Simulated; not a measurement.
**Zr2Al3N: a trial structure relaxed**

Aim: relax a trial structure of Zr2Al3N and see where it ends.

Method: DFT PBE, scalar-relativistic, plane waves, PAW.

### Step 1. The structure to begin with

Symmetry: P6mm, No. 183, hexagonal system. Conventional cell: a = 4.381 Å, b = 4.381 Å, c = 5.927 Å, α = 90.00°, β = 90.00°, γ = 120.00°. Around Zr (site symmetry 3m) lie 3 Zr at 2.53 Å and 4 Al at 2.61 to 2.83 Å and 3 N at 2.77 Å. Around Al (site symmetry 3m) lie 3 Al at 2.53 Å and 1 Zr at 2.83 Å. Al (site symmetry 6mm) has 1 N at 1.78 Å as nearest neighbours. Around N (site symmetry 6mm) lie 1 Al at 1.78 Å.

As a file:

```xyz
6
Lattice="4.3809 0.0000 0.0000 -2.1904 3.7940 0.0000 0.0000 0.0000 5.9270" Properties=species:S:1:pos:R:3 pbc="T T T"
Zr    0.0000    2.5293    4.3147
Zr    2.1904    1.2647    4.3147
Al    0.0000    2.5293    1.2148
Al    2.1904    1.2647    1.2148
Al    0.0000    0.0000    4.9692
N     0.0000    0.0000    3.1871
```

Recipe of the guess: random cell by space group and Wyckoff sites (P6mm, No. 183). Lengths come from tabulated atomic sizes and are only a guess.

### Step 2. The guess as it stands, on a coarse mesh

input.yaml reads:

```yaml
crystal:
  lattice:
    - [4.3808787, 0.0, 0.0]
    - [-2.19043935, 3.79395225, 0.0]
    - [0.0, 0.0, 5.92699839]
  atoms:
    - { symbol: Zr, position: [0.33333333, 0.66666667, 0.72797643] }
    - { symbol: Zr, position: [0.66666667, 0.33333333, 0.72797643] }
    - { symbol: Al, position: [0.33333333, 0.66666667, 0.20496026] }
    - { symbol: Al, position: [0.66666667, 0.33333333, 0.20496026] }
    - { symbol: Al, position: [0.0, 0.0, 0.8384032] }
    - { symbol: "N", position: [0.0, 0.0, 0.53772835] }
basis:
  ecutwfc: 420
kpoints:
  mp_grid: { grid: [6, 6, 4] }
hamiltonian:
  xc: pbe
scf:
  occupations: { method: gaussian, width: 0.1 }
  lower_state_search: "off"
output:
  forces: true
  stress: true
  eigenvalues: true
```

Command:

```
> dft run input.yaml --threads 1 --pin off --max-ram 2560MiB --backend cpu --events-out ev --progress --plain --runs-dir out
```

The program printed, cut to the lines that bear on the results:

```text
Warning: RAYON_NUM_THREADS=1 ignored (pool sized by the plan → 1); use --threads N
[...]
Pseudopotentials: kind: paw
Pseudopotential: Zr, paw, valence charge 12, recommended cutoff 420 eV (normal), Zr.paw
Pseudopotential: Al, paw, valence charge 3, recommended cutoff 420 eV (normal), Al.paw
Pseudopotential: N, paw, valence charge 5, recommended cutoff 420 eV (normal), N.paw
Functional definition: PBE
[...]
Crystal: 6 atoms, lattice volume = 98.512 Å³
Basis set: ecut = 420 eV, 1945 PW (Γ), exchange–correlation on 60×60×80 points (8 copies of the dense FFT grid, shifted against one another)
Bands: 25, of which v1, the nominal top of the filled ones, is band 19 counted from 1 (18 counted from 0)
Symmetry: 12 space group operations
[...]
Free energy (F): -10358.449629 eV
[...]
E sigma→0 (E₀):  -10358.439535 eV
Entropy (-TS):   -0.020188 eV (-3.365 meV/atom)
Fermi energy:    10.930809 eV
[...]
--- Forces (eV/Å), atoms counted from 1 ---
  atom   1  Zr     0.00000000     0.00000000    -1.57781473
  atom   2  Zr    -0.00000000    -0.00000000    -1.57781473
  atom   3  Al     0.00000000    -0.00000000     0.45363102
  atom   4  Al     0.00000000     0.00000000     0.45363102
  atom   5  Al     0.00000000     0.00000000     3.92539876
  atom   6  N      0.00000000     0.00000000    -1.67667473
[...]
--- Stress (GPa, compression-positive) ---
       30.610067      -0.000000       0.000000
        0.000000      30.610067       0.000000
        0.000000      -0.000000       2.463745
  P = ⅓ Tr σ = 21.2280 GPa (212.280 kbar)
--- Band table (eV; the first three rows and the last of 21) ---
[... band rows left out ...]
[...]
```

Run time: 4.9 s. Hardware: 1 thread of Arm Neoverse V2, shared host; peak memory 0.32 GiB.

From the probe: pressure 21.2 GPa, largest force 3.93 eV/Å, gap on this mesh none (metal). A guess like this is first relaxed loosely on the coarse mesh.

### Step 3. Coarse relaxation

input.yaml: that of step 2 with these lines changed.

```diff
@@ -25 +25,6 @@
   eigenvalues: true
+relax:
+  adjacent_minimum: "off"
+  f_tol: 0.04
+  max_steps: 70
+  cell: { stress_tol: 0.4 }
```

Command:

```
> dft run input.yaml --threads 1 --pin off --max-ram 2560MiB --backend cpu --events-out ev --progress --plain --runs-dir out
```

The program printed:

```text
Warning: RAYON_NUM_THREADS=1 ignored (pool sized by the plan → 1); use --threads N
Engine: dft, aarch64-unknown-linux-gnu
[... 5 set-up lines as earlier in the session ...]
  parameter kappa = 0.804
  parameter beta = 0.06672455060314922
  exchange = pbe_x(kappa = kappa, mu = beta*pi^2/3)
  correlation = pbe_c(beta = beta)
Crystal: 6 atoms, lattice volume = 98.512 Å³
Basis set: ecut = 420 eV, 1945 PW (Γ), exchange–correlation on 60×60×80 points (8 copies of the dense FFT grid, shifted against one another)
Bands: 25, of which v1, the nominal top of the filled ones, is band 19 counted from 1 (18 counted from 0)
[... 1 set-up line as earlier in the session ...]
Space group: P6mm (ITA 183), of the structure as read, at distance tolerance 4.6e-5 Å
k-points: 21 of 144 (time reversal used)
Non-local potential: Zr, projectors of the file, l = 0: 3, l = 1: 2, l = 2: 2, l = 3: 2
Non-local potential: Al, projectors of the file, l = 0: 2, l = 1: 2, l = 2: 1
Non-local potential: N, projectors of the file, l = 0: 2, l = 1: 2, l = 2: 1
PAW form: soft (Blöchl's): semilocal exchange-correlation on the pseudo side does not see the compensation charge
PAW one-centre angular grid: Zr, 590 points (default); XC on 64 Gauss nodes
PAW one-centre angular grid: Al, 110 points (default); XC on 64 Gauss nodes
PAW one-centre angular grid: N, 110 points (default); XC on 64 Gauss nodes
Initial density: superposition of atomic densities (neutral atoms: chi_scale 0, normalization atom), corrected by the library's trained network
Initial wavefunctions: pseudopotential atomic-orbital guess
Functional: x = pbe(κ = 0.804, μ = 0.2195149727645171), c = pbe(β = 0.06672455060314922)
SCF iter   1: F=—  HF=-10358.514218 eV  |F-HF|=—  |Δ(HF+E_count)|=         —  Δρ=1.45e-2  dr2=5.00e-1  ethr=1.77e-3  ⟨swp⟩=5.7  Hψ=2458  notcnv=0
preconditioner: auto → Kerker (q_TF=auto, 2.328 Å⁻¹)  [metal: Δε(μ)=0.024 eV  Ē_g=5.842 eV  σ=0.100 eV  W_gap=0.13  n_scr=22 (ndim 8)  ℏωp=17.5 eV  f_vac=0.000  D(μ)=3.73/eV (n_scr^D=22)]
SCF iter   2: F=—  HF=-10358.466499 eV  |F-HF|=—  |Δ(HF+E_count)|=   4.77e-2  Δρ=6.66e-3  dr2=1.28e-1  ethr=1.32e-3  ⟨swp⟩=1.1  Hψ=696  notcnv=0
SCF iter   3: F=—  HF=-10358.450351 eV  |F-HF|=—  |Δ(HF+E_count)|=   1.61e-2  Δρ=1.27e-3  dr2=2.81e-3  ethr=3.37e-4  ⟨swp⟩=2.2  Hψ=623  notcnv=0
SCF iter   4: F=—  HF=-10358.449941 eV  |F-HF|=—  |Δ(HF+E_count)|=   4.10e-4  Δρ=3.12e-4  dr2=2.26e-4  ethr=7.41e-6  ⟨swp⟩=2.3  Hψ=711  notcnv=0
SCF iter   5: F=—  HF=-10358.449925 eV  |F-HF|=—  |Δ(HF+E_count)|=   1.66e-5  Δρ=9.76e-5  dr2=1.33e-5  ethr=5.94e-7  ⟨swp⟩=2.6  Hψ=714  notcnv=0
SCF iter   6: F=—  HF=-10358.449629 eV  |F-HF|=—  |Δ(HF+E_count)|=   2.96e-4  Δρ=2.55e-5  dr2=1.13e-6  ethr=3.49e-8  ⟨swp⟩=2.0  Hψ=752  notcnv=0  defer=12
SCF iter   7: F=-10358.449629 eV  HF=-10358.449629 eV  |F-HF|=3.04e-8  |Δ(HF+E_count)|=   1.49e-7  Δρ=6.28e-6  dr2=9.50e-8  ethr=2.63e-10  ⟨swp⟩=8.5  Hψ=2232  notcnv=0
SCF 1 converged in 7 iterations: F = -10358.449629 eV  dr2 = 9.50e-8
relax step   1: F+E_penalty+E_count = -10358.44962884 eV  Δ(F+E_penalty+E_count) = +0.000e0 eV  max|allowed force component| = 3.925e0 eV/Å  Δτ_max = 0.0000 Å  P = +21.228 GPa  Ω = 98.512 Å³  (7 SCF iters, dr2 threshold 1.00e-7 eV, accepted)
Crystal: 6 atoms, lattice volume = 106.671 Å³
Basis set: ecut = 420 eV, 2101 PW (Γ), exchange–correlation on 60×60×80 points (8 copies of the dense FFT grid, shifted against one another)
Initial density: handed on by an earlier stage of this run
Initial wavefunctions: those handed on with the density
SCF iter   1: F=—  HF=-10360.622721 eV  |F-HF|=—  |Δ(HF+E_count)|=         —  Δρ=2.11e-2  dr2=2.17e0  ethr=3.10e-3  ⟨swp⟩=7.3  Hψ=2364  notcnv=0
preconditioner: auto → Kerker (q_TF=auto, 2.297 Å⁻¹)  [metal: Δε(μ)=0.022 eV  Ē_g=5.497 eV  σ=0.100 eV  W_gap=0.12  n_scr=22 (ndim 8)  ℏωp=16.9 eV  f_vac=0.000  D(μ)=4.21/eV (n_scr^D=34)]
SCF iter   2: F=—  HF=-10360.343322 eV  |F-HF|=—  |Δ(HF+E_count)|=   2.79e-1  Δρ=1.18e-2  dr2=7.26e-1  ethr=3.10e-3  ⟨swp⟩=1.1  Hψ=695  notcnv=0
SCF iter   3: F=—  HF=-10360.203638 eV  |F-HF|=—  |Δ(HF+E_count)|=   1.40e-1  Δρ=1.80e-3  dr2=6.26e-3  ethr=1.91e-3  ⟨swp⟩=2.0  Hψ=750  notcnv=0  defer=12
SCF iter   4: F=—  HF=-10360.202788 eV  |F-HF|=—  |Δ(HF+E_count)|=   8.50e-4  Δρ=5.32e-4  dr2=6.29e-4  ethr=1.65e-5  ⟨swp⟩=2.1  Hψ=722  notcnv=0  defer=16
SCF iter   5: F=—  HF=-10360.202725 eV  |F-HF|=—  |Δ(HF+E_count)|=   6.35e-5  Δρ=1.62e-4  dr2=5.24e-5  ethr=1.65e-6  ⟨swp⟩=2.1  Hψ=690  notcnv=0  defer=16
SCF iter   6: F=—  HF=-10360.202869 eV  |F-HF|=—  |Δ(HF+E_count)|=   1.44e-4  Δρ=4.30e-5  dr2=2.97e-6  ethr=1.38e-7  ⟨swp⟩=2.3  Hψ=713  notcnv=0  defer=15
SCF iter   7: F=-10360.202869 eV  HF=-10360.202869 eV  |F-HF|=7.07e-8  |Δ(HF+E_count)|=   2.05e-7  Δρ=1.23e-5  dr2=3.40e-7  ethr=1.58e-9  ⟨swp⟩=8.3  Hψ=2278  notcnv=0
SCF 2 converged in 7 iterations: F = -10360.202869 eV  dr2 = 3.40e-7
relax step   2: F+E_penalty+E_count = -10360.20286881 eV  Δ(F+E_penalty+E_count) = -1.753e0 eV  max|allowed force component| = 2.155e0 eV/Å  Δτ_max = 0.1017 Å  P = +6.658 GPa  Ω = 106.671 Å³  energy of the carried Pulay correction = -6.295e-3 eV  (7 SCF iters, dr2 threshold 6.00e-7 eV, accepted)
Crystal: 6 atoms, lattice volume = 107.923 Å³
Basis set: ecut = 420 eV, 2125 PW (Γ), exchange–correlation on 60×60×80 points (8 copies of the dense FFT grid, shifted against one another)
iter 1 solved again at ethr=2.80e-3 eV; its pass at ethr=3.10e-3 eV (dr2=1.07e0 eV) is discarded
SCF iter   1: F=—  HF=-10361.158377 eV  |F-HF|=—  |Δ(HF+E_count)|=         —  Δρ=2.19e-2  dr2=1.07e0  ethr=2.80e-3  ⟨swp⟩=1.0  Hψ=3346  notcnv=0
preconditioner: auto → Kerker (q_TF=auto, 2.293 Å⁻¹)  [metal: Δε(μ)=0.053 eV  Ē_g=5.406 eV  σ=0.100 eV  W_gap=0.28  n_scr=22 (ndim 8)  ℏωp=16.8 eV  f_vac=0.000  D(μ)=4.88/eV (n_scr^D=40)]
SCF iter   2: F=—  HF=-10361.007869 eV  |F-HF|=—  |Δ(HF+E_count)|=   1.51e-1  Δρ=1.09e-2  dr2=3.17e-1  ethr=2.80e-3  ⟨swp⟩=1.0  Hψ=525  notcnv=0
SCF iter   3: F=—  HF=-10360.944987 eV  |F-HF|=—  |Δ(HF+E_count)|=   6.29e-2  Δρ=1.35e-3  dr2=4.65e-3  ethr=8.34e-4  ⟨swp⟩=2.0  Hψ=788  notcnv=0
SCF iter   4: F=—  HF=-10360.943850 eV  |F-HF|=—  |Δ(HF+E_count)|=   1.14e-3  Δρ=3.10e-4  dr2=1.79e-4  ethr=1.22e-5  ⟨swp⟩=2.2  Hψ=838  notcnv=0  defer=1
SCF iter   5: F=—  HF=-10360.944006 eV  |F-HF|=—  |Δ(HF+E_count)|=   1.56e-4  Δρ=8.99e-5  dr2=1.31e-5  ethr=4.71e-7  ⟨swp⟩=2.1  Hψ=696  notcnv=0  defer=1
SCF iter   6: F=—  HF=-10360.944006 eV  |F-HF|=—  |Δ(HF+E_count)|=   3.22e-7  Δρ=2.25e-5  dr2=1.20e-6  ethr=3.46e-8  ⟨swp⟩=2.1  Hψ=713  notcnv=0  defer=1
SCF iter   7: F=-10360.944006 eV  HF=-10360.944006 eV  |F-HF|=5.29e-9  |Δ(HF+E_count)|=   1.45e-9  Δρ=6.59e-6  dr2=7.27e-8  ethr=1.58e-9  ⟨swp⟩=6.6  Hψ=2166  notcnv=0
the search or the solves at the SCF's close seem to have found levels that the self-consistency loop had missed (the run counts 1). By its estimate they hold under 1e-12 electrons; where the run keeps them, the occupations were computed again with them
SCF 3 converged in 7 iterations: F = -10360.944006 eV  dr2 = 7.27e-8
relax step   3: F+E_penalty+E_count = -10360.94400564 eV  Δ(F+E_penalty+E_count) = -7.411e-1 eV  max|allowed force component| = 1.450e0 eV/Å  Δτ_max = 0.1949 Å  P = +2.256 GPa  Ω = 107.923 Å³  energy of the carried Pulay correction = -7.217e-3 eV  (7 SCF iters, dr2 threshold 6.00e-7 eV, accepted)
[... 10 lines left out ...]
relax step   4: F+E_penalty+E_count = -10361.45265381 eV  Δ(F+E_penalty+E_count) = -5.086e-1 eV  max|allowed force component| = 9.962e-1 eV/Å  Δτ_max = 0.1951 Å  P = -0.732 GPa  Ω = 109.024 Å³  energy of the carried Pulay correction = -8.019e-3 eV  (7 SCF iters, dr2 threshold 6.00e-7 eV, accepted)
[... 12 lines left out ...]
relax step   5: F+E_penalty+E_count = -10361.89846464 eV  Δ(F+E_penalty+E_count) = -4.458e-1 eV  max|allowed force component| = 6.106e-1 eV/Å  Δτ_max = 0.1952 Å  P = -2.177 GPa  Ω = 108.897 Å³  energy of the carried Pulay correction = -7.927e-3 eV  (7 SCF iters, dr2 threshold 6.00e-7 eV, accepted)
[... 11 lines left out ...]
relax step   6: F+E_penalty+E_count = -10362.10378477 eV  Δ(F+E_penalty+E_count) = -2.053e-1 eV  max|allowed force component| = 2.507e-1 eV/Å  Δτ_max = 0.1950 Å  P = -1.997 GPa  Ω = 107.456 Å³  energy of the carried Pulay correction = -6.874e-3 eV  (7 SCF iters, dr2 threshold 6.00e-7 eV, accepted)
[... 11 lines left out ...]
relax step   7: F+E_penalty+E_count = -10362.13491506 eV  Δ(F+E_penalty+E_count) = -3.113e-2 eV  max|allowed force component| = 3.359e-1 eV/Å  Δτ_max = 0.0554 Å  P = +0.373 GPa  Ω = 104.975 Å³  energy of the carried Pulay correction = -5.028e-3 eV  (6 SCF iters, dr2 threshold 6.00e-7 eV, accepted)
[... 11 lines left out ...]
relax step   8: F+E_penalty+E_count = -10362.13822620 eV  Δ(F+E_penalty+E_count) = -3.311e-3 eV  max|allowed force component| = 1.246e-1 eV/Å  Δτ_max = 0.0217 Å  P = +0.062 GPa  Ω = 105.076 Å³  energy of the carried Pulay correction = -5.104e-3 eV  (6 SCF iters, dr2 threshold 6.00e-7 eV, accepted)
[... 12 lines left out ...]
relax step   9: F+E_penalty+E_count = -10362.13887568 eV  Δ(F+E_penalty+E_count) = -6.495e-4 eV  max|allowed force component| = 1.300e-2 eV/Å  Δτ_max = 0.0077 Å  P = -0.032 GPa  Ω = 105.063 Å³  energy of the carried Pulay correction = -5.094e-3 eV  (6 SCF iters, dr2 threshold 6.00e-7 eV, accepted)
Basis set: ecut = 420 eV, 2101 PW (Γ), exchange–correlation on 64×64×80 points (8 copies of the dense FFT grid, shifted against one another)
Initial wavefunctions: pseudopotential atomic-orbital guess (no wavefunctions were taken with the density)
iter 1 solved again at ethr=2.30e-7 eV; its pass at ethr=3.10e-3 eV (dr2=8.72e-5 eV) is discarded
SCF iter   1: F=—  HF=-10362.147314 eV  |F-HF|=—  |Δ(HF+E_count)|=         —  Δρ=2.45e-4  dr2=1.22e-5  ethr=2.30e-7  ⟨swp⟩=3.1  Hψ=4018  notcnv=0
preconditioner: auto → Kerker (q_TF=auto, 2.303 Å⁻¹)  [metal: Δε(μ)=0.052 eV  Ē_g=5.697 eV  σ=0.100 eV  W_gap=0.29  n_scr=22 (ndim 8)  ℏωp=17.0 eV  f_vac=0.000  D(μ)=6.17/eV (n_scr^D=60)]
SCF iter   2: F=—  HF=-10362.147297 eV  |F-HF|=—  |Δ(HF+E_count)|=   1.72e-5  Δρ=1.22e-4  dr2=1.91e-6  ethr=3.20e-8  ⟨swp⟩=2.0  Hψ=711  notcnv=0
SCF iter   3: F=—  HF=-10362.147311 eV  |F-HF|=—  |Δ(HF+E_count)|=   1.37e-5  Δρ=1.95e-5  dr2=7.03e-8  ethr=5.03e-9  ⟨swp⟩=2.0  Hψ=743  notcnv=0
iter 4 did not close the SCF: its close was put off for the readings that it lacked (scf_convergence_deferred on its scf_iter line)
SCF iter   4: F=-10362.147311 eV  HF=-10362.147311 eV  |F-HF|=3.82e-11  |Δ(HF+E_count)|=   2.72e-7  Δρ=1.27e-6  dr2=9.68e-10  ethr=1.85e-10  ⟨swp⟩=2.1  Hψ=746  notcnv=0
iter 5 did not close the SCF: its close was put off for the readings that it lacked (scf_convergence_deferred on its scf_iter line)
SCF iter   5: F=-10362.147311 eV  HF=-10362.147311 eV  |F-HF|=7.64e-11  |Δ(HF+E_count)|=  3.07e-10  Δρ=2.95e-7  dr2=1.38e-10  ethr=2.55e-12  ⟨swp⟩=2.4  Hψ=832  notcnv=0
SCF iter   6: F=-10362.147311 eV  HF=-10362.147311 eV  |F-HF|=3.64e-12  |Δ(HF+E_count)|=  9.09e-12  Δρ=4.59e-8  dr2=3.72e-12  ethr=1.00e-12  ⟨swp⟩=2.2  Hψ=1526  notcnv=0
SCF 10 converged in 6 iterations: F = -10362.147311 eV  dr2 = 3.72e-12
relax step  10: F+E_penalty+E_count = -10362.14731106 eV  Δ(F+E_penalty+E_count) = -8.435e-3 eV  max|allowed force component| = 1.221e-2 eV/Å  Δτ_max = 0.0000 Å  P = +0.084 GPa  Ω = 105.063 Å³  stress off target by 1.41e-1 GPa  SCF on the basis re-selected at this cell (its energy is not comparable with the rows above)  (6 SCF iters)
basis re-selected at this cell: Δ(F+E_penalty+E_count) = -8.435e-3 eV, ΔP = +0.115 GPa vs the last step (what re-selecting the basis moved, of the pressure what is left beyond the Pulay correction that the steps carried, after the strain that the cell walked since its last selection, with what the two solves' SCF thresholds leave and, on support functions, any second-order correction that the steps lacked; it is no measure of the basis error at this ecutwfc). The dense FFT grid was sized anew with the basis: this SCF ran on 32×32×40 points, the steps before it on 30×30×40, so part of this shift can come from that change (see relax.cell in the input reference). This SCF's stress stands 1.41e-1 GPa from its target on what of the cell is left free (relax.cell.stress_tol is 4.00e-1 GPa) and its largest allowed force component is 1.22e-2 eV/Å (relax.f_tol is 4.00e-2 eV/Å): within both
SCF converged after 6 iterations
Free energy (F): -10362.147311 eV
Harris-Foulkes:  -10362.147311 eV  (|F-HF|=3.64e-12)
Internal energy: -10362.116471 eV  (E = F + TS)
E sigma→0 (E₀):  -10362.131891 eV
Entropy (-TS):   -0.030840 eV (-5.140 meV/atom)
Fermi energy:    10.162447 eV
--- Per-component energies (eV) ---
  E_band       = -223.845427
  E_kinetic    = 865.504288
  E_local      = -2445.679951  (includes V_loc(G=0)·N_el)
  E_nonlocal   = 241.602729
  E_hartree    = 925.375506
  E_xc         = -501.840152
  E_vxc        = -544.253899  (∫ρ·V_xc dr)
  E_paw        = -7438.260287  (= ΣΔE_a)
  E_vpaw       = -191.769696  (= ΣTr[D̂ρ^β])
  E_aug_tail   = 0.000131  (compensation charges beyond the density's cutoff)
  E_ewald      = -2008.818734
  E_smearing   = -0.030840  (= −TS)
  E_closure    = 0.000000  (closes the sum)
  Σ components = -10362.147311   (vs F -10362.147311, Δ=0.00e0)
--- Forces (eV/Å), atoms counted from 1 ---
  atom   1  Zr     0.00000000     0.00000000    -0.00139684
  atom   2  Zr     0.00000000    -0.00000000    -0.00139684
  atom   3  Al    -0.00000000     0.00000000    -0.00009485
  atom   4  Al     0.00000000    -0.00000000    -0.00009485
  atom   5  Al    -0.00000000     0.00000000    -0.00925334
  atom   6  N     -0.00000000     0.00000000     0.01219984
  max |Σ_I F_I| component: 3.69e-5 eV/Å
--- Stress (GPa, compression-positive) ---
        0.140934       0.000000       0.000000
        0.000000       0.140934      -0.000000
        0.000000      -0.000000      -0.030415
  P = ⅓ Tr σ = 0.0838 GPa (0.838 kbar)
--- Band table (eV; the first three rows and the last of 21) ---
  k-point 0: bands = ["-38.9025", "-38.3139", "-17.6605", "-17.6605", "-16.8717", "-16.3543", "-16.0463", "-16.0463", "-4.1861", "1.4326", "5.6535", "5.8715", "5.8715", "9.2153", "9.2859", "9.2859", "9.7055", "9.7055", "9.8569", "10.4791", "10.5648", "10.5648", "10.6191", "11.7557", "11.7557"]
  k-point 1: bands = ["-38.9025", "-38.3139", "-17.6605", "-17.6605", "-16.8729", "-16.3548", "-16.0463", "-16.0463", "-4.1767", "1.4796", "5.7830", "5.8920", "5.8920", "8.0010", "8.6450", "8.6450", "10.2006", "10.2006", "10.2633", "10.3787", "10.7145", "10.7145", "11.7791", "11.7791", "11.8488"]
  k-point 2: bands = ["-38.9025", "-38.3139", "-17.6605", "-17.6605", "-16.8741", "-16.3554", "-16.0463", "-16.0463", "-4.1673", "1.5276", "5.9129", "5.9129", "6.0723", "7.0737", "8.3648", "8.3648", "9.9399", "9.9399", "10.3857", "11.2832", "11.4105", "11.4105", "11.6550", "11.9125", "11.9125"]
  k-point 20: bands = ["-38.6153", "-38.6153", "-17.9132", "-16.8594", "-16.8594", "-16.6177", "-16.6177", "-15.7556", "-3.9333", "4.0291", "4.3184", "4.3184", "6.3099", "6.3099", "7.7063", "8.4922", "8.4922", "9.1724", "9.9715", "9.9715", "10.1216", "11.1153", "11.1153", "11.7254", "13.8520"]
--- Relaxed structure (9 steps of the walk, 9 accepted, 1 SCFs on fresh bases) ---
  F+E_penalty+E_count = -10362.14731106 eV   max|allowed force component| = 1.221e-2 eV/Å   (the final SCF, on the basis selected at the relaxed cell)
  cell:  # Å, volume = 105.0628 Å³
    - [4.561067853209577, -4.019096454951103e-33, 0.0]
    - [-2.2805339266047886, 3.9500006292640464, -4.2189571275728905e-34]
    - [0.0, 6.590950668595653e-34, 5.8315674006167155]
  atoms:
    - { symbol: Zr, position: [0.33333333333333337, 0.6666666666666667, 0.6456434173803679] }
    - { symbol: Zr, position: [0.6666666666666666, 0.33333333333333337, 0.6456434173803679] }
    - { symbol: Al, position: [0.33333333333333337, 0.6666666666666667, 0.16191878369343035] }
    - { symbol: Al, position: [0.6666666666666666, 0.33333333333333337, 0.16191878369343035] }
    - { symbol: Al, position: [-1.6321583417720252e-34, -2.5804604921669654e-34, 0.9735556719898469] }
    - { symbol: N, position: [1.4241522342118704e-34, 1.4805920856695713e-34, 0.6533248558625567] }
```

It took 59 s on 1 thread of Arm Neoverse V2, shared host; peak memory 0.35 GiB.

Relaxation path:

```
step  E - E(step 1) (eV/cell)  largest force component (eV/Å)  pressure (GPa)  volume (Å³)
   1                   0.0000                          3.9253           21.23        98.51
   2                  -1.7532                          2.1553            6.66       106.67
   3                  -2.4944                          1.4503            2.26       107.92
   4                  -3.0030                          0.9962           -0.73       109.02
   5                  -3.4488                          0.6106           -2.18       108.90
   6                  -3.6542                          0.2507           -2.00       107.46
   7                  -3.6853                          0.3359            0.37       104.97
   8                  -3.6886                          0.1246            0.06       105.08
   9                  -3.6892                          0.0130           -0.03       105.06
  10                  -3.6977                          0.0122            0.08       105.06
```

Step 1 is the start. Step 10 repeats the geometry before it on a plane-wave basis chosen anew for that cell, so its energy need not be comparable with the rows above.

|  | before | after | change |
| --- | --- | --- | --- |
| a (Å) | 4.381 | 4.561 | +4.1 % |
| b (Å) | 4.381 | 4.561 | +4.1 % |
| c (Å) | 5.927 | 5.832 | -1.6 % |
| volume (Å³/atom) | 16.42 | 17.51 | +6.7 % |
| shortest distance (Å) | 1.782 | 1.867 | +4.8 % |
| space group (0.01 Å) | P6mm | P6mm | same |

The run keeps the 12 symmetry operations of the start, so it could not have lowered the symmetry.

[end of part 1 of 4]
